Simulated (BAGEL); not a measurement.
# AlSiH3OF2 ((F)2Al-O-SiH3) at HF/6-31G(d) (density fitting with qzvpp-jkfit, spherical functions)

Aim: the energy change on altering one bond length of AlSiH3OF2 ((F)2Al-O-SiH3) at HF/6-31G* (density fitting with qzvpp-jkfit, spherical functions), from 2 runs. 

The calculation is run with BAGEL 1.2.2.

5 further runs of the same task are left out: 4 that didn't finish, 1 set aside as unsound or not needed. Runs told in other sessions of the task aren't counted.

### 1 The system as given

AlSiH3OF2: 8 atoms, total charge 0, spin state singlet. Geometry: a GFN2-xTB relaxation, a rough one for these elements and not checked as a minimum.

Bond lengths: Al1–F2 1.640 Å, Al1–F3 1.640 Å, Al1–O4 1.649 Å, O4–Si5 1.642 Å, Si5–H6 1.462 Å, Si5–H7 1.463 Å, Si5–H8 1.462 Å. Angles: F2–Al1–F3 118.5°, F2–Al1–O4 120.7°, F3–Al1–O4 120.7°, Al1–O4–Si5 179.8°, O4–Si5–H6 105.8°, O4–Si5–H7 105.5°, O4–Si5–H8 105.8°, H6–Si5–H7 113.0°, H6–Si5–H8 112.9°, H7–Si5–H8 113.0°.

### 2 A single-point energy at HF/6-31G(d) (density fitting with qzvpp-jkfit, spherical functions)

Input file job.json:

```json
{ "bagel": [

{
  "title": "molecule",
  "basis": "6-31gs.json",
  "df_basis": "qzvpp-jkfit",
  "angstrom": true,
  "geometry": [
    { "atom": "Al", "xyz": [    1.495790,    0.956600,   -0.227570 ] },
    { "atom": "F", "xyz": [    1.835730,    2.225000,    0.754630 ] },
    { "atom": "F", "xyz": [    2.556750,    0.583240,   -1.420950 ] },
    { "atom": "O", "xyz": [    0.117100,    0.076810,   -0.020430 ] },
    { "atom": "Si", "xyz": [   -1.254170,   -0.801120,    0.189990 ] },
    { "atom": "H", "xyz": [   -2.235910,    0.123040,    0.755820 ] },
    { "atom": "H", "xyz": [   -0.889730,   -1.880370,    1.107910 ] },
    { "atom": "H", "xyz": [   -1.625560,   -1.283200,   -1.139400 ] }
  ]
},
{ "title": "hf" },
{ "title": "print", "file": "orbitals.molden", "orbitals": true }

]}
```

The basis set 6-31G* is read from a file made from the Basis Set Exchange's data (not shown).

Run with:

```bash
$ BAGEL_NUM_THREADS=1 BAGEL job.json > job.out
```

The program printed:

```text
* using 1 threads per process

  ===============================================================
  ===============================================================

  *** Geometry ***

  { "atom" : "Al", "xyz" : [      2.826633,      1.807712,     -0.430045 ] },
  { "atom" : "F", "xyz" : [      3.469027,      4.204641,      1.426044 ] },
  { "atom" : "F", "xyz" : [      4.831557,      1.102164,     -2.685206 ] },
  { "atom" : "O", "xyz" : [      0.221287,      0.145150,     -0.038607 ] },
  { "atom" : "Si", "xyz" : [     -2.370038,     -1.513897,      0.359029 ] },
  { "atom" : "H", "xyz" : [     -4.225258,      0.232512,      1.428293 ] },
  { "atom" : "H", "xyz" : [     -1.681346,     -3.553384,      2.093646 ] },
  { "atom" : "H", "xyz" : [     -3.071863,     -2.424897,     -2.153154 ] },

  Number of auxiliary basis functions:      541

  Since a DF basis is specified, we compute 2- and 3-index integrals:
    o Being stored without compression. Storage requirement is 0.031 GB

  Number of basis functions:       84
  Number of electrons      :       56

    * METHOD: MOLECULE                             0.27

  *** RHF ***

  === Nuclear Repulsion ===
   278.7169922346

      * DIIS with orbital gradients will be used.

  === RHF iteration (6-31gs.json) ===
      0       -806.17476300          0.02641760           0.08
      1       -806.40251681          0.01794457           0.08
      2       -806.55419519          0.00108086           0.08
      3       -806.55514264          0.00047846           0.08
      4       -806.55526652          0.00008646           0.08
      5       -806.55527362          0.00001928           0.08
      6       -806.55527402          0.00000576           0.12
      7       -806.55527406          0.00000106           0.08
      8       -806.55527406          0.00000031           0.08
      9       -806.55527406          0.00000014           0.08
     10       -806.55527406          0.00000003           0.08
     11       -806.55527406          0.00000002           0.08
     12       -806.55527406          0.00000000           0.08
    * SCF iteration converged.

    * Permanent dipole moment:
           (    0.692392,     0.441310,    -0.104548) a.u.

    * METHOD: HF                                   1.25

    * METHOD: PRINT                                0.01

  ===============================================================
```

It took 1.8 s on 1 thread of Arm Neoverse V2, shared host; peak memory 0.13 GiB.

### 3 The distorted shape at the same level

Input file hf.json:

```json
{ "bagel" : [

{
  "title" : "molecule",
  "basis" : "6-31gs.json",
  "df_basis" : "qzvpp-jkfit",
  "angstrom" : true,
  "geometry" : [
    { "atom" : "Al", "xyz" : [       1.087857,      -0.565500,      -1.406225 ] },
    { "atom" : "F", "xyz" : [       1.835730,       2.225000,       0.754630 ] },
    { "atom" : "F", "xyz" : [       2.148817,      -0.938860,      -2.599605 ] },
    { "atom" : "O", "xyz" : [      -0.290833,      -1.445290,      -1.199085 ] },
    { "atom" : "Si", "xyz" : [      -1.662103,      -2.323220,      -0.988665 ] },
    { "atom" : "H", "xyz" : [      -2.643843,      -1.399060,      -0.422835 ] },
    { "atom" : "H", "xyz" : [      -1.297663,      -3.402470,      -0.070745 ] },
    { "atom" : "H", "xyz" : [      -2.033493,      -2.805300,      -2.318055 ] }
  ]
},

{ "title" : "hf" },

{ "title" : "print", "file" : "orbitals.molden", "orbitals" : true }

]}
```

The basis set 6-31G* is read from a file made from the Basis Set Exchange's data (not shown).

Run with:

```bash
$ BAGEL_NUM_THREADS=1 BAGEL hf.json > hf.out
```

The program printed:

```text
* using 1 threads per process

  ===============================================================
  ===============================================================

  *** Geometry ***

  { "atom" : "Al", "xyz" : [      2.055752,     -1.068640,     -2.657380 ] },
  { "atom" : "F", "xyz" : [      3.469027,      4.204641,      1.426044 ] },
  { "atom" : "F", "xyz" : [      4.060676,     -1.774188,     -4.912541 ] },
  { "atom" : "O", "xyz" : [     -0.549595,     -2.731202,     -2.265942 ] },
  { "atom" : "Si", "xyz" : [     -3.140919,     -4.390250,     -1.868306 ] },
  { "atom" : "H", "xyz" : [     -4.996139,     -2.643840,     -0.799042 ] },
  { "atom" : "H", "xyz" : [     -2.452228,     -6.429736,     -0.133689 ] },
  { "atom" : "H", "xyz" : [     -3.842745,     -5.301249,     -4.380489 ] },

  Number of auxiliary basis functions:      541

  Since a DF basis is specified, we compute 2- and 3-index integrals:
    o Being stored without compression. Storage requirement is 0.031 GB

  Number of basis functions:       84
  Number of electrons      :       56

    * METHOD: MOLECULE                             0.27

  *** RHF ***

  === Nuclear Repulsion ===
   242.1668119182

      * DIIS with orbital gradients will be used.

  === RHF iteration (6-31gs.json) ===
      0       -805.79028384          0.02676198           0.09
      1       -805.29091301          0.03352015           0.08
      2       -806.18531305          0.00971993           0.08
      3       -806.25608635          0.00185608           0.08
      4       -806.26004949          0.00041025           0.08
      5       -806.26040374          0.00026558           0.08
      6       -806.26046731          0.00016804           0.12
      7       -806.26049388          0.00003515           0.08
      8       -806.26049685          0.00001291           0.08
      9       -806.26049708          0.00000664           0.08
     10       -806.26049716          0.00000328           0.08
     11       -806.26049721          0.00000224           0.08
     12       -806.26049725          0.00000160           0.08
     13       -806.26049727          0.00000082           0.08
     14       -806.26049727          0.00000039           0.08
     15       -806.26049728          0.00000016           0.08
     16       -806.26049727          0.00000007           0.08
     17       -806.26049727          0.00000004           0.08
     18       -806.26049728          0.00000002           0.08
     19       -806.26049728          0.00000001           0.09
    * SCF iteration converged.

    * Permanent dipole moment:
           (    1.530603,     2.984378,     1.744466) a.u.

    * METHOD: HF                                   1.84

    * METHOD: PRINT                                0.01

  ===============================================================
```

It took 2.4 s on 1 thread of Arm Neoverse V2, shared host; peak memory 0.13 GiB.

### 4 Outcome

At HF/6-31G* (density fitting with qzvpp-jkfit, spherical functions):

```
                                                          quantity          value
                                         first shape: total energy  -806.55527 Eh
                                        first shape: dipole moment         2.10 D
                                          first shape: HOMO energy      -12.71 eV
                                          first shape: LUMO energy        2.18 eV
                                        first shape: HOMO–LUMO gap       14.89 eV
                                     distorted shape: total energy  -806.26050 Eh
                                    distorted shape: dipole moment         9.61 D
                                      distorted shape: HOMO energy       -9.16 eV
                                      distorted shape: LUMO energy       -2.44 eV
                                    distorted shape: HOMO–LUMO gap        6.71 eV
energy change with the Al1–F2 bond stretched from 1.640 to 3.608 Å       8.021 eV
```

What this shows: With the Al1–F2 bond stretched from 1.640 to 3.608 Å the energy rises by 8.02 eV (774 kJ/mol). The first shape isn't relaxed at this level, so the change isn't measured from a minimum. A restricted reference can't describe the breaking bond well at this length.
